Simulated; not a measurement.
Born–Oppenheimer molecular dynamics of a periodic cell of 15 atoms, Tl2Sb2F11 (host TlSbF6, host structure R-3m, one F atom removed), cell charge +1. It starts from an unrelaxed structure (largest force component 3.27 eV/Å).

These are results of DFT PBEsol, scalar-relativistic, plane waves, PAW, not measurements. Settings: accuracy low, cutoff 420 eV, k mesh 2x2x2, fermi-dirac smearing 0.05 eV, no spin polarisation.

| Quantity | Value |
| --- | --- |
| ensemble | NVE (velocity Verlet) |
| time step | 2 fs |
| steps asked | 180 |
| starting velocities drawn for | 1000 K |
| seed | 348072 |

First frame:

```xyz
15
Lattice="-3.9227 -2.2648 5.2422 3.9227 -2.2648 5.2422 0.0000 4.5295 5.2422" Properties=species:S:1:pos:R:3
Tl 0.000 0.000 0.000
Sb 0.000 0.000 3.932
F 0.000 1.564 5.072
F 1.355 -0.782 5.072
F 2.568 -1.483 8.034
F -2.568 -1.483 8.034
F -1.355 -0.782 5.072
Tl 0.000 0.000 7.863
Sb 0.000 0.000 11.795
F 0.000 -2.965 7.693
F -2.568 1.483 7.693
F -1.355 0.782 10.655
F 0.000 -1.564 10.655
F 1.355 0.782 10.655
F 2.568 1.483 7.693
```

Question: What does the run give?

Answer: All steps were run.

| Item | Value |
| --- | --- |
| steps done | 180 |
| time covered | 360 fs |
| mean temperature over the second half | 704 K |
| spread of the potential energy over the second half | 13.1 meV per atom |
| mean potential energy of the second half above the start | 35.8 meV per atom |

The conserved energy stayed within 0.36 meV per atom of its start (net change 0.32 meV per atom), so the integration is sound. A run of 0.36 ps of so small a system gives no equilibrium averages. Limits of this set-up: low accuracy level, charged cell in a uniform background, uncorrected.

Question: What happens to the structure?

Answer: Mean squared displacements from the first frame to the last, about the centre of mass: Tl 0.23 Å², Sb 0.09 Å², F 0.85 Å². This is one draw of velocities; another would differ in detail.

Question: How do temperature and energy run in time?

Answer: 
```csv
time (fs),T (K),potential energy less start (eV),conserved less start (meV/atom)
0.0,1000,0.000,0.00
18.0,869,0.242,0.30
36.0,972,0.053,0.20
54.0,965,0.062,-0.06
72.0,738,0.475,0.11
90.0,787,0.389,0.23
108.0,918,0.149,0.05
126.0,740,0.471,0.04
144.0,792,0.378,0.02
162.0,959,0.074,0.00
180.0,592,0.741,0.21
198.0,721,0.504,-0.05
216.0,661,0.616,0.17
234.0,631,0.670,0.14
252.0,730,0.488,-0.07
270.0,640,0.653,0.14
288.0,861,0.252,-0.01
306.0,677,0.586,0.07
324.0,662,0.612,0.07
342.0,801,0.361,0.10
360.0,730,0.493,0.32
```

The run took 11 min on 1 thread of Intel(R) Xeon(R) Platinum 8559C (Emerald Rapids), on a shared host, peak memory 0.75 GiB.
